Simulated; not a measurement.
**64-atom supercell of zincblende MgTe**

What do PBEsol, HSE06 and r²SCAN give for the perfect crystal in this cell, and at what cost?

Program: unnamed code, PAW, plane waves. These are calculated values, not measurements.

## (1) The starting cell

64 atoms (32 Mg, 32 Te); a = 12.878 Å, b = 12.878 Å, c = 12.878 Å, α = 90.00°, β = 90.00°, γ = 90.00°.

Steps to follow: (2) PBEsol single point at the Γ point alone, on 1 × NVIDIA GB300 Max-Q with 8 threads of Arm Neoverse-V2; (3) HSE06 single point at the Γ point alone, on 1 × NVIDIA GB300 Max-Q with 8 threads of Arm Neoverse-V2; (4) r²SCAN single point at the Γ point alone, on 1 × NVIDIA GB300 Max-Q with 8 threads of Arm Neoverse-V2.

## (2) Single point with PBEsol

The input, in.yaml:

```yaml
crystal:
  lattice:
    - [12.877618, 0.000000, 0.000000]
    - [0.000000, 12.877618, 0.000000]
    - [0.000000, 0.000000, 12.877618]
  atoms:
    - { symbol: Mg, position: [0.000000, 0.000000, 0.000000] }
    - { symbol: Mg, position: [0.000000, 0.000000, 0.500000] }
    - { symbol: Mg, position: [0.000000, 0.500000, 0.000000] }
    - { symbol: Mg, position: [0.000000, 0.500000, 0.500000] }
    - { symbol: Mg, position: [0.500000, 0.000000, 0.000000] }
    - { symbol: Mg, position: [0.500000, 0.000000, 0.500000] }
    - { symbol: Mg, position: [0.500000, 0.500000, 0.000000] }
    - { symbol: Mg, position: [0.500000, 0.500000, 0.500000] }
    - { symbol: Mg, position: [0.250000, 0.250000, 0.000000] }
    - { symbol: Mg, position: [0.250000, 0.250000, 0.500000] }
    - { symbol: Mg, position: [0.250000, 0.750000, 0.000000] }
    - { symbol: Mg, position: [0.250000, 0.750000, 0.500000] }
    - { symbol: Mg, position: [0.750000, 0.250000, 0.000000] }
    - { symbol: Mg, position: [0.750000, 0.250000, 0.500000] }
    - { symbol: Mg, position: [0.750000, 0.750000, 0.000000] }
    - { symbol: Mg, position: [0.750000, 0.750000, 0.500000] }
    - { symbol: Mg, position: [0.250000, 0.000000, 0.250000] }
    - { symbol: Mg, position: [0.250000, 0.000000, 0.750000] }
    - { symbol: Mg, position: [0.250000, 0.500000, 0.250000] }
    - { symbol: Mg, position: [0.250000, 0.500000, 0.750000] }
    - { symbol: Mg, position: [0.750000, 0.000000, 0.250000] }
    - { symbol: Mg, position: [0.750000, 0.000000, 0.750000] }
    - { symbol: Mg, position: [0.750000, 0.500000, 0.250000] }
    - { symbol: Mg, position: [0.750000, 0.500000, 0.750000] }
    - { symbol: Mg, position: [0.000000, 0.250000, 0.250000] }
    - { symbol: Mg, position: [0.000000, 0.250000, 0.750000] }
    - { symbol: Mg, position: [0.000000, 0.750000, 0.250000] }
    - { symbol: Mg, position: [0.000000, 0.750000, 0.750000] }
    - { symbol: Mg, position: [0.500000, 0.250000, 0.250000] }
    - { symbol: Mg, position: [0.500000, 0.250000, 0.750000] }
    - { symbol: Mg, position: [0.500000, 0.750000, 0.250000] }
    - { symbol: Mg, position: [0.500000, 0.750000, 0.750000] }
    - { symbol: Te, position: [0.125000, 0.125000, 0.125000] }
    - { symbol: Te, position: [0.125000, 0.125000, 0.625000] }
    - { symbol: Te, position: [0.125000, 0.625000, 0.125000] }
    - { symbol: Te, position: [0.125000, 0.625000, 0.625000] }
    - { symbol: Te, position: [0.625000, 0.125000, 0.125000] }
    - { symbol: Te, position: [0.625000, 0.125000, 0.625000] }
    - { symbol: Te, position: [0.625000, 0.625000, 0.125000] }
    - { symbol: Te, position: [0.625000, 0.625000, 0.625000] }
    - { symbol: Te, position: [0.375000, 0.375000, 0.125000] }
    - { symbol: Te, position: [0.375000, 0.375000, 0.625000] }
    - { symbol: Te, position: [0.375000, 0.875000, 0.125000] }
    - { symbol: Te, position: [0.375000, 0.875000, 0.625000] }
    - { symbol: Te, position: [0.875000, 0.375000, 0.125000] }
    - { symbol: Te, position: [0.875000, 0.375000, 0.625000] }
    - { symbol: Te, position: [0.875000, 0.875000, 0.125000] }
    - { symbol: Te, position: [0.875000, 0.875000, 0.625000] }
    - { symbol: Te, position: [0.375000, 0.125000, 0.375000] }
    - { symbol: Te, position: [0.375000, 0.125000, 0.875000] }
    - { symbol: Te, position: [0.375000, 0.625000, 0.375000] }
    - { symbol: Te, position: [0.375000, 0.625000, 0.875000] }
    - { symbol: Te, position: [0.875000, 0.125000, 0.375000] }
    - { symbol: Te, position: [0.875000, 0.125000, 0.875000] }
    - { symbol: Te, position: [0.875000, 0.625000, 0.375000] }
    - { symbol: Te, position: [0.875000, 0.625000, 0.875000] }
    - { symbol: Te, position: [0.125000, 0.375000, 0.375000] }
    - { symbol: Te, position: [0.125000, 0.375000, 0.875000] }
    - { symbol: Te, position: [0.125000, 0.875000, 0.375000] }
    - { symbol: Te, position: [0.125000, 0.875000, 0.875000] }
    - { symbol: Te, position: [0.625000, 0.375000, 0.375000] }
    - { symbol: Te, position: [0.625000, 0.375000, 0.875000] }
    - { symbol: Te, position: [0.625000, 0.875000, 0.375000] }
    - { symbol: Te, position: [0.625000, 0.875000, 0.875000] }
kpoints:
  mp_grid: { grid: [1, 1, 1] }
hamiltonian:
  xc: pbesol
scf:
  occupations: { method: fermi_dirac, width: 0.01 }
output:
  forces: true
  eigenvalues: true
  stress: true
  populations: true
  eigenstates: { kpoints: [[0, 0, 0]], e_range: [-6.0, 6.0], localisation: true }
```

Command:

```console
dft run in.yaml --threads 8 --pin off --max-ram 118750MiB --runs-dir r --events-out ev --progress --plain --backend cuda --devices 0,
```

Only the run's report was kept, not its log:

```csv
item,value
plane waves,41851
k points,1
bands,500
electrons,832
SCF iterations,7
free energy (eV),-282085.7543
E at zero smearing (eV),-282085.7543
Fermi energy (eV),5.506
largest force (eV/Å),0.000 on atom 1
pressure (GPa),0.12
```

It took 4.5 s on 1 × NVIDIA GB300 Max-Q with 8 threads of Arm Neoverse-V2, shared host; peak host memory 2.4 GiB.

Top filled level 4.331 eV, lowest empty level 6.671 eV: 2.34 eV apart at the Γ point alone.

The states next to the gap (eigenstates.tsv), from the top filled level:

```csv
level (eV),spin,filling,atoms sharing it,main element,its share,largest atom
-0.42,both,2.00,31.3,Te,0.79,–
0.00,both,2.00,45.1,Te,0.82,–
0.00,both,2.00,45.1,Te,0.82,–
0.00,both,2.00,45.1,Te,0.82,–
2.34,both,0.00,59.9,Mg,0.63,–
2.70,both,0.00,57.3,Mg,0.66,–
2.70,both,0.00,57.3,Mg,0.66,–
2.70,both,0.00,57.6,Mg,0.66,–
```

## (3) HSE06 on the same atoms

in.yaml, as its differences from that of step 2:

```diff
@@ -73,3 +73,3 @@
 hamiltonian:
-  xc: pbesol
+  xc: hse06
 scf:
@@ -79,3 +79,2 @@
   eigenvalues: true
-  stress: true
   populations: true
```

Command:

```console
dft run in.yaml --threads 8 --pin off --max-ram 118750MiB --runs-dir r --events-out ev --progress --plain --backend cuda --devices 0,
```

What it wrote:

```text
Pseudopotentials: kind: paw
Functional definition: HSE06
  parameter a = 0.25
  parameter omega = 0.11/bohr
  exchange = pbe_x - a*pbe_x_sr(omega) + a*exact_x_sr(omega)
  correlation = pbe_c
Crystal: 64 atoms, lattice volume = 2135.535 Å³
Basis set: ecut = 420 eV, 41851 PW (Γ), exchange–correlation on 180×180×180 points (8 copies of the dense FFT grid, shifted against one another)
Bands: 500, of which v1, the nominal top of the filled ones, is band 416 counted from 1 (415 counted from 0)
Symmetry: 768 space group operations
Space group: F-43m (ITA 216), of the structure as read, at distance tolerance 1.3e-4 Å
k-points: 1
Non-local potential: Mg, projectors of the file, l = 0: 3, l = 1: 2, l = 2: 1
Non-local potential: Te, projectors of the file, l = 0: 2, l = 1: 2, l = 2: 2, l = 3: 2
PAW form: soft (Blöchl's): semilocal exchange-correlation on the pseudo side does not see the compensation charge
PAW frozen core: Mg, regenerated for the run's functional, and the local potential with it (the file was generated under x = pbe(κ = 0.804, μ = 0.2195149727645171), c = pbe(β = 0.06672455060314922))
PAW frozen core: Te, regenerated for the run's functional, and the local potential with it (the file was generated under x = pbe(κ = 0.804, μ = 0.2195149727645171), c = pbe(β = 0.06672455060314922))
PAW one-centre angular grid: Mg, 110 points (default); XC on 96 Gauss nodes
PAW one-centre angular grid: Te, 590 points (default); XC on 64 Gauss nodes
Initial density: superposition of atomic densities (neutral atoms: chi_scale 0, normalization atom), corrected by the library's trained network
Initial wavefunctions: pseudopotential atomic-orbital guess
Functional: x = pbe(κ = 0.804, μ = 0.2195149727645171), c = pbe(β = 0.06672455060314922), warm-up for x = pbe(κ = 0.804, μ = 0.2195149727645171) + 0.25 (exact − pbe) at short range (hse, ω = 0.20786987370883472 Å⁻¹), c = pbe(β = 0.06672455060314922); HSE06 as pw.x's `hse` composes it (authors' and Libxc's form: `xc: wpbeh`)
SCF iter   1: F=—  HF=-284975.466729 eV  |F-HF|=—  |Δ(HF+E_count)|=         —  Δρ=4.39e-4  dr2=5.99e-3  ethr=1.77e-3  ⟨swp⟩=20.0  Hψ=2369  notcnv=1
preconditioner: auto → none  [insulator: Δε(μ)=2.461 eV  Ē_g=8.453 eV  σ=0.010 eV  W_gap=1.00  n_scr=460 (ndim 8)  ℏωp=12.9 eV  f_vac=0.109  D(μ)=0.00/eV (n_scr^D=0)]
iter 2 solved again at ethr=6.24e-8 eV; its pass at ethr=7.20e-7 eV (dr2=5.19e-4 eV) is discarded
SCF iter   2: F=-284975.479157 eV  HF=-284975.479188 eV  |F-HF|=3.10e-5  |Δ(HF+E_count)|=   1.25e-2  Δρ=1.63e-4  dr2=5.21e-4  ethr=6.24e-8  ⟨swp⟩=5.0  Hψ=3303  notcnv=0  defer=21
SCF 1 stopped early in 2 iterations: F = -284975.479157 eV  dr2 = 5.21e-4
Initial density: handed on by an earlier stage of this run
Initial wavefunctions: those handed on with the density
Functional: x = pbe(κ = 0.804, μ = 0.2195149727645171) + 0.25 (exact − pbe) at short range (hse, ω = 0.20786987370883472 Å⁻¹), c = pbe(β = 0.06672455060314922); HSE06 as pw.x's `hse` composes it (authors' and Libxc's form: `xc: wpbeh`)
[... 1 line left out ...]
Frozen-core exchange: fock
[... 6 lines left out ...]
SCF 2 stopped early in 5 iterations: F = -285134.595621 eV  dr2 = 2.03e-5
hybrid outer 1: dexx = +1.038e-1 eV, tail = 1.63e-3 eV
[... 2 lines left out ...]
SCF iter   2: F=—  HF=-285134.591916 eV  |F-HF|=—  |Δ(HF+E_count)|=   4.53e-6  Δρ=1.19e-5  dr2=4.14e-6  ethr=3.75e-9  ⟨swp⟩=5.0  Hψ=1389  notcnv=0
SCF iter   3: F=—  HF=-285134.591922 eV  |F-HF|=—  |Δ(HF+E_count)|=   5.77e-6  Δρ=7.13e-6  dr2=1.42e-6  ethr=3.98e-10  ⟨swp⟩=7.0  Hψ=1235  notcnv=0  defer=7
SCF iter   4: F=-285134.591921 eV  HF=-285134.591921 eV  |F-HF|=8.89e-8  |Δ(HF+E_count)|=   5.64e-7  Δρ=2.36e-6  dr2=8.04e-8  ethr=1.63e-10  ⟨swp⟩=7.0  Hψ=1145  notcnv=0  defer=1
SCF 3 converged in 4 iterations: F = -285134.591921 eV  dr2 = 8.04e-8
  Residual-converged pass: ⟨swp⟩=3.0  Hψ=1137  notcnv=0  max |occ|·‖R‖ = 6.5e-6 eV (tolerance 6.7e-6 eV)  dr2=6.87e-8  dr2_onsite=4.14e-8  max |Δocc| = 0.0e0
[... from here the SCF cycle lines were not kept, up to the last twenty ...]
[... 40 lines left out ...]
  atom  14  Mg    -0.00000000     0.00000000    -0.00000000
  atom  15  Mg    -0.00000000    -0.00000000    -0.00000000
  atom  16  Mg    -0.00000000     0.00000000     0.00000000
  atom  17  Mg    -0.00000000     0.00000000    -0.00000000
  atom  18  Mg    -0.00000000     0.00000000    -0.00000000
  atom  19  Mg    -0.00000000     0.00000000    -0.00000000
  atom  20  Mg    -0.00000000     0.00000000     0.00000000
  atom  21  Mg    -0.00000000     0.00000000    -0.00000000
  atom  22  Mg    -0.00000000     0.00000000     0.00000000
  atom  23  Mg    -0.00000000     0.00000000    -0.00000000
  atom  24  Mg    -0.00000000     0.00000000     0.00000000
  atom  25  Mg    -0.00000000     0.00000000     0.00000000
  atom  26  Mg    -0.00000000     0.00000000     0.00000000
  atom  27  Mg    -0.00000000     0.00000000    -0.00000000
  atom  28  Mg    -0.00000000     0.00000000     0.00000000
  atom  29  Mg     0.00000000     0.00000000     0.00000000
  atom  30  Mg    -0.00000000     0.00000000     0.00000000
  atom  31  Mg    -0.00000000     0.00000000     0.00000000
  atom  32  Mg    -0.00000000     0.00000000     0.00000000
  atom  33  Te    -0.00000000     0.00000000    -0.00000000
  atom  34  Te    -0.00000000     0.00000000    -0.00000000
  atom  35  Te    -0.00000000    -0.00000000     0.00000000
  atom  36  Te    -0.00000000     0.00000000    -0.00000000
  atom  37  Te     0.00000000     0.00000000    -0.00000000
  atom  38  Te     0.00000000     0.00000000    -0.00000000
  atom  39  Te    -0.00000000     0.00000000    -0.00000000
  atom  40  Te    -0.00000000     0.00000000    -0.00000000
  atom  41  Te    -0.00000000    -0.00000000    -0.00000000
  atom  42  Te     0.00000000     0.00000000    -0.00000000
  atom  43  Te    -0.00000000     0.00000000    -0.00000000
  atom  44  Te     0.00000000     0.00000000    -0.00000000
  atom  45  Te     0.00000000     0.00000000     0.00000000
  atom  46  Te    -0.00000000     0.00000000    -0.00000000
  atom  47  Te    -0.00000000     0.00000000     0.00000000
  atom  48  Te    -0.00000000     0.00000000    -0.00000000
  atom  49  Te     0.00000000     0.00000000     0.00000000
  atom  50  Te     0.00000000     0.00000000     0.00000000
  atom  51  Te     0.00000000    -0.00000000    -0.00000000
  atom  52  Te    -0.00000000     0.00000000     0.00000000
  atom  53  Te    -0.00000000     0.00000000    -0.00000000
  atom  54  Te     0.00000000     0.00000000    -0.00000000
  atom  55  Te    -0.00000000     0.00000000    -0.00000000
  atom  56  Te    -0.00000000     0.00000000     0.00000000
  atom  57  Te    -0.00000000     0.00000000    -0.00000000
  atom  58  Te    -0.00000000     0.00000000     0.00000000
  atom  59  Te    -0.00000000     0.00000000    -0.00000000
  atom  60  Te    -0.00000000     0.00000000    -0.00000000
  atom  61  Te    -0.00000000     0.00000000     0.00000000
  atom  62  Te    -0.00000000     0.00000000     0.00000000
  atom  63  Te    -0.00000000     0.00000000    -0.00000000
  atom  64  Te     0.00000000     0.00000000     0.00000000
  max |Σ_I F_I| component: 2.05e-22 eV/Å
--- Band table (eV) ---
[... 1 line left out ...]
--- Löwdin populations: 64 sites ---
  site symbol       q [e]
     0     Mg      8.6543
     1     Mg      8.6543
     2     Mg      8.6543
     3     Mg      8.6543
     4     Mg      8.6543
     5     Mg      8.6543
     6     Mg      8.6543
     7     Mg      8.6543
     8     Mg      8.6543
     9     Mg      8.6543
    10     Mg      8.6543
    11     Mg      8.6543
    12     Mg      8.6543
    13     Mg      8.6543
    14     Mg      8.6543
    15     Mg      8.6543
    16     Mg      8.6543
    17     Mg      8.6543
    18     Mg      8.6543
    19     Mg      8.6543
    20     Mg      8.6543
    21     Mg      8.6543
    22     Mg      8.6543
    23     Mg      8.6543
    24     Mg      8.6543
    25     Mg      8.6543
    26     Mg      8.6543
    27     Mg      8.6543
    28     Mg      8.6543
    29     Mg      8.6543
    30     Mg      8.6543
    31     Mg      8.6543
    32     Te     17.2077
    33     Te     17.2077
    34     Te     17.2077
    35     Te     17.2077
    36     Te     17.2077
    37     Te     17.2077
    38     Te     17.2077
    39     Te     17.2077
    40     Te     17.2077
    41     Te     17.2077
    42     Te     17.2077
    43     Te     17.2077
    44     Te     17.2077
    45     Te     17.2077
    46     Te     17.2077
    47     Te     17.2077
    48     Te     17.2077
    49     Te     17.2077
    50     Te     17.2077
    51     Te     17.2077
    52     Te     17.2077
    53     Te     17.2077
    54     Te     17.2077
    55     Te     17.2077
    56     Te     17.2077
    57     Te     17.2077
    58     Te     17.2077
    59     Te     17.2077
    60     Te     17.2077
    61     Te     17.2077
    62     Te     17.2077
    63     Te     17.2077
  spilling = 0.005307 (of n_electrons = 832.000000)
```

Run time: 54 s. Hardware: 1 × NVIDIA GB300 Max-Q with 8 threads of Arm Neoverse-V2, shared host; peak host memory 6.2 GiB.

At the Γ point alone the filled levels end at 3.882 eV and the empty ones begin at 7.221 eV, a spacing of 3.34 eV.

The states next to the gap (eigenstates.tsv), from the top filled level:

```csv
level (eV),spin,filling,atoms sharing it,main element,its share,largest atom
-0.46,both,2.00,27.7,Te,0.78,–
0.00,both,2.00,45.3,Te,0.82,–
0.00,both,2.00,45.3,Te,0.82,–
0.00,both,2.00,45.3,Te,0.82,–
3.34,both,0.00,60.2,Mg,0.63,–
3.55,both,0.00,57.4,Mg,0.65,–
3.55,both,0.00,57.8,Mg,0.65,–
3.55,both,0.00,57.8,Mg,0.65,–
```

## (4) Single point with r²SCAN

in.yaml, as its differences from that of step 3:

```diff
@@ -73,3 +73,3 @@
 hamiltonian:
-  xc: hse06
+  xc: r2scan
 scf:
```

Command:

```console
dft run in.yaml --threads 8 --pin off --max-ram 118750MiB --runs-dir r --events-out ev --progress --plain --backend cuda --devices 0,
```

Only the run's report was kept, not its log:

```csv
item,value
plane waves,54339
k points,1
bands,500
electrons,832
SCF iterations,7
free energy (eV),-285546.3509
E at zero smearing (eV),-285546.3509
Fermi energy (eV),5.756
largest force (eV/Å),0.000 on atom 1
```

Wall time 6.4 s (1 × NVIDIA GB300 Max-Q with 8 threads of Arm Neoverse-V2, shared host); peak host memory 4.7 GiB.

Top filled level 4.170 eV, lowest empty level 7.331 eV: 3.16 eV apart at the Γ point alone.

Frontier states and how far they spread:

```csv
level (eV),spin,filling,atoms sharing it,main element,its share,largest atom
-0.43,both,2.00,41.7,Te,0.79,–
0.00,both,2.00,45.2,Te,0.82,–
0.00,both,2.00,45.2,Te,0.82,–
0.00,both,2.00,45.2,Te,0.82,–
3.16,both,0.00,60.2,Mg,0.63,–
3.20,both,0.00,57.6,Mg,0.65,–
3.20,both,0.00,57.7,Mg,0.65,–
3.20,both,0.00,58.4,Mg,0.65,–
```

## (5) Summary of results

```
 level         time  top filled to lowest empty (eV)  energy (eV/atom)  pressure (GPa)
PBEsol  4.5 s (GPU)                             2.34        -4407.5899            0.12
 HSE06   54 s (GPU)                             3.34        -4455.2280               -
r²SCAN  6.4 s (GPU)                             3.16        -4461.6617               -
```

At the same k points, PBEsol gives a spacing 1.00 eV smaller and r²SCAN gives a spacing 0.18 eV smaller than the 3.34 eV of HSE06. Exact exchange costs time: HSE06 ran about 12 times as long as PBEsol on the same kind of device. Spin–orbit coupling is left out, which matters for the band edges of the heavier elements here. With one k point the spacing samples only the states that fold onto it, so it can exceed the gap over the zone.
